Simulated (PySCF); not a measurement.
**One shape, several levels: SiNH4SeF (SMILES N[SiH](F)[SeH])**

We compute a comparison of 6 runs (HF/pcseg-1, HF/def2-SVP, B3LYP/6-31G, B3LYP/6-31G*, PBE0/def2-SVP, wB97X/def2-SVPD) of SiNH4SeF. The job is set up through a Python script.

The results are computed with PySCF 2.14.0.

## (1) The structure to begin with

SiNH4SeF: 8 atoms, total charge 0, spin state singlet. SMILES: `N[SiH](F)[SeH]`. The shape is that of a PBE0-D4/def2-TZVP optimisation. This is one conformer, not always the lowest.

Bond lengths: N1–Si2 1.695 Å, Si2–F3 1.597 Å, Si2–Se4 2.261 Å, N1–H5 1.005 Å, N1–H6 1.007 Å, Si2–H7 1.481 Å, Se4–H8 1.469 Å. Angles: N1–Si2–F3 105.7°, N1–Si2–Se4 109.2°, F3–Si2–Se4 113.9°, N1–Si2–H7 118.3°, F3–Si2–H7 105.0°, Se4–Si2–H7 104.9°, Si2–N1–H5 121.5°, Si2–N1–H6 121.9°, Si2–Se4–H8 92.3°, H5–N1–H6 113.0°.

## (2) Energy and gradient at HF/pcseg-1 (run 1)

File run.py:

```python
from pyscf import gto

molecule = gto.M(
    atom='''
N     -0.646097     2.111958    -0.483203
Si     1.215661    -0.365284     0.324466
F      1.670518    -0.112250     3.296249
Se    -0.706569    -4.004330    -0.826188
H     -1.646707     2.117060    -2.097596
H     -0.357158     3.856553     0.219019
H      3.777374    -0.517785    -0.791984
H     -3.132788    -3.193826     0.253790
''',
    verbose=4,
    unit='bohr',
    max_memory=1860,
    basis='pcseg-1',
)

mf = molecule.RHF()
mf.conv_tol = 1e-10
mf.kernel()
if not mf.converged:
    mf = mf.newton().run(mf.mo_coeff, mf.mo_occ)

e_final = mf.e_tot
print('E(%s) = %.9f' % ('HF', e_final))
grad = mf.nuc_grad_method().kernel()
mf.analyze()
```

Command:

```sh
$ OMP_NUM_THREADS=1 python run.py
```

Output:

```text
PySCF version 2.14.0

[... 93 lines left out ...]
MO #8   energy= -15.5472574917013  occ= 2
[... 16 lines left out ...]
MO #25  energy= -0.767486088781627 occ= 2
[... 16 lines left out ...]
MO #42  energy= 0.290011210932543  occ= 0
[... 16 lines left out ...]
MO #59  energy= 0.95971063695769   occ= 0
[... 16 lines left out ...]
MO #76  energy= 2.25744478616402   occ= 0
[... 16 lines left out ...]
MO #93  energy= 3.71077538799724   occ= 0
[... 104 lines left out ...]
Dipole moment(X, Y, Z, Debye): -0.86726,  2.01319, -1.68630
```

Wall time 13 s (1 thread of Intel Xeon Platinum 8488C (Sapphire Rapids), shared host); peak memory 0.2 GiB.

## (3) Energy and gradient at HF/def2-SVP (run 2)

File job.py:

```python
# N[SiH](F)[SeH]
import pyscf.grad
from pyscf import gto

mol = gto.Mole()
mol.atom = '''
N     -0.341900     1.117600    -0.255700
Si     0.643300    -0.193300     0.171700
F      0.884000    -0.059400     1.744300
Se    -0.373900    -2.119000    -0.437200
H     -0.871400     1.120300    -1.110000
H     -0.189000     2.040800     0.115900
H      1.998900    -0.274000    -0.419100
H     -1.657800    -1.690100     0.134300
'''
mol.basis = 'def2-svp'
mol.spin = 0
mol.max_memory = 1860
mol.verbose = 4
mol.build()

mf = mol.RHF()
mf.conv_tol = 1e-10
mf.kernel()
if not mf.converged:
    mf = mf.newton().run(mf.mo_coeff, mf.mo_occ)

e_final = mf.e_tot
print('E = %.10f Eh' % e_final)
grad = mf.Gradients().kernel()
dip = mf.dip_moment()
pop, q = mf.mulliken_pop()
```

Command:

```sh
$ OMP_NUM_THREADS=1 python job.py
```

Output:

```text
PySCF version 2.14.0

[... 64 lines left out ...]
converged SCF energy = -2844.60386571503
[... 12 lines left out ...]
Dipole moment(X, Y, Z, Debye): -0.91306,  2.07358, -1.57008
[... 107 lines left out ...]
charge of    7H =      0.06205
```

Wall time 8.7 s (1 thread of Intel Xeon Platinum 8488C (Sapphire Rapids), shared host); peak memory 0.21 GiB.

Runs 3 to 5 aren't shown in full; the table further down has their settings and results.

## (4) Energy and gradient at wB97X/def2-SVPD (run 6)

File run.py:

```python
import pyscf.grad
from pyscf import gto, dft

mol = gto.M(
    atom='''
N       -0.341900       1.117600      -0.255700
Si       0.643300      -0.193300       0.171700
F        0.884000      -0.059400       1.744300
Se      -0.373900      -2.119000      -0.437200
H       -0.871400       1.120300      -1.110000
H       -0.189000       2.040800       0.115900
H        1.998900      -0.274000      -0.419100
H       -1.657800      -1.690100       0.134300
''',
    spin=0,
    basis='def2-svpd',
    max_memory=1860,
    charge=0,
    verbose=4,
)

mf = dft.RKS(mol, xc='wb97x')
mf.grids.level = 5
mf.conv_tol = 1e-10
mf.kernel()
if not mf.converged:
    mf = mf.newton().run(mf.mo_coeff, mf.mo_occ)

etot = mf.e_tot
print('E = %.10f Eh' % etot)
grad = mf.Gradients().kernel()
dip = mf.dip_moment()
pop, q = mf.mulliken_pop()
```

Command:

```sh
$ OMP_NUM_THREADS=1 python run.py
```

Output:

```text
PySCF version 2.14.0

[... 79 lines left out ...]
converged SCF energy = -2847.67173483018
[... 13 lines left out ...]
Dipole moment(X, Y, Z, Debye): -0.82562,  1.77973, -1.45991
[... 149 lines left out ...]
charge of    7H =      0.11923
```

Run time: 90 s. Hardware: 1 thread of Intel Xeon Platinum 8488C (Sapphire Rapids), shared host; peak memory 1.6 GiB.

## (5) Overview of the runs

```tsv
run	level	integration grid	Cartesian functions	energy (Eh)	dipole moment (D)	HOMO energy (eV)	LUMO energy (eV)	wall time
1	HF/pcseg-1	–	no	-2844.738285	2.77	-9.99	3.45	13 s
2	HF/def2-SVP	–	no	-2844.603866	2.76	-9.88	3.89	8.7 s
3	B3LYP/6-31G	5	no	-2847.715588	3.09	-7.11	0.21	20 s
4	B3LYP/6-31G* (Cartesian functions)	5	yes	-2847.900836	2.67	-6.90	0.27	29 s
5	PBE0/def2-SVP	5	no	-2847.091220	2.64	-7.20	0.44	25 s
6	wB97X/def2-SVPD	5	no	-2847.671735	2.45	-9.66	1.84	90 s
```

## (6) Summary of results

```
                       quantity           value
            run 6: total energy  -2847.67173 Eh
           run 6: dipole moment          2.45 D
             run 6: HOMO energy        -9.66 eV
             run 6: LUMO energy         1.84 eV
           run 6: HOMO–LUMO gap        11.49 eV
run 6: largest force on an atom      1.453 eV/Å
```

What this shows: The dipole moment (its size) runs from 2.45 D (wB97X/def2-SVPD) to 3.09 D (B3LYP/6-31G). The two ends differ in method and basis. The HOMO–LUMO gap runs from 7.17 eV (B3LYP/6-31G*) to 13.76 eV (HF/def2-SVP). Totals of different functionals can't be ranked against each other. All runs together took 3.1 min, the longest 90 s.
